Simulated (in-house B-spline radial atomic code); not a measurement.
# Np⁸⁺: ionisation energy by several methods

One table from this session's results is given with a row withheld; the runs are named, their logs left out.

Program: in-house B-spline radial atomic code version 1. Level of theory: scalar-relativistic (X2C), several functionals, spin-polarised, exact exchange averaged over the configuration; spherical all-electron atom at the radial basis limit. These are calculated values, not measurements, unless marked.

### What is computed

- element: neptunium (Z = 93)
- charge: +8
- electrons: 85
- configuration: [Xe] 4f14 5d10 5f1 6s2 6p4
- nucleus: Fermi, rms radius 5.744 fm

Outer shells as boxes (Hund's rule):

[Xe] 4f14 5d10 5f1 6s2 6p4
```
[Xe] core
4f [↑↓][↑↓][↑↓][↑↓][↑↓][↑↓][↑↓]
5d [↑↓][↑↓][↑↓][↑↓][↑↓]
5f [↑ ][  ][  ][  ][  ][  ][  ]
6s [↑↓]
6p [↑↓][↑ ][↑ ]
```

Where spins are not typed, each open shell is filled with up spins first.

The first run:

Settings, as recorded:

```ini
Z = 93
electrons = 85.0
configuration = [Xe] 4f14 5d10 5f1 6s2 6p4
hamiltonian = x2c
method = bhandhlyp
spin_polarised = True
nucleus = fermi
rms_radius = 5.743554869145866
mass_number = 237
atomic_mass = 237.04817164
speed_of_light = 137.035999084
exact_exchange = averaged over the configuration
```

Launch:

```console
python run_scf.py task.json out
```

The settings of every run stand in task.json; they run in order.

Steps of the session up to this table: BHandHLYP, a global hybrid; TPSSh, a global hybrid; PBE0, a global hybrid; M06-2X, a global hybrid; r2SCAN0, a global hybrid.

One of the session's tables, all rows but one given; the rest of the session is left out.

| method | ΔSCF (eV) |
| --- | --- |
| BHandHLYP | 121.22 |
| TPSSh | 120.96 |
| PBE0 | 121.17 |
| M06-2X | ? |
| r2SCAN0 | 120.65 |

**Question.** Estimate the row for M06-2X.

As computed: ΔSCF (eV): 120.90. In the column «ΔSCF (eV)» it lies between r2SCAN0 (120.65) and TPSSh (120.96).

Time and hardware: 5 timed runs behind this needed 0.59 to 6.3 s of wall time each (median 0.73 s), on one thread (processor not recorded).
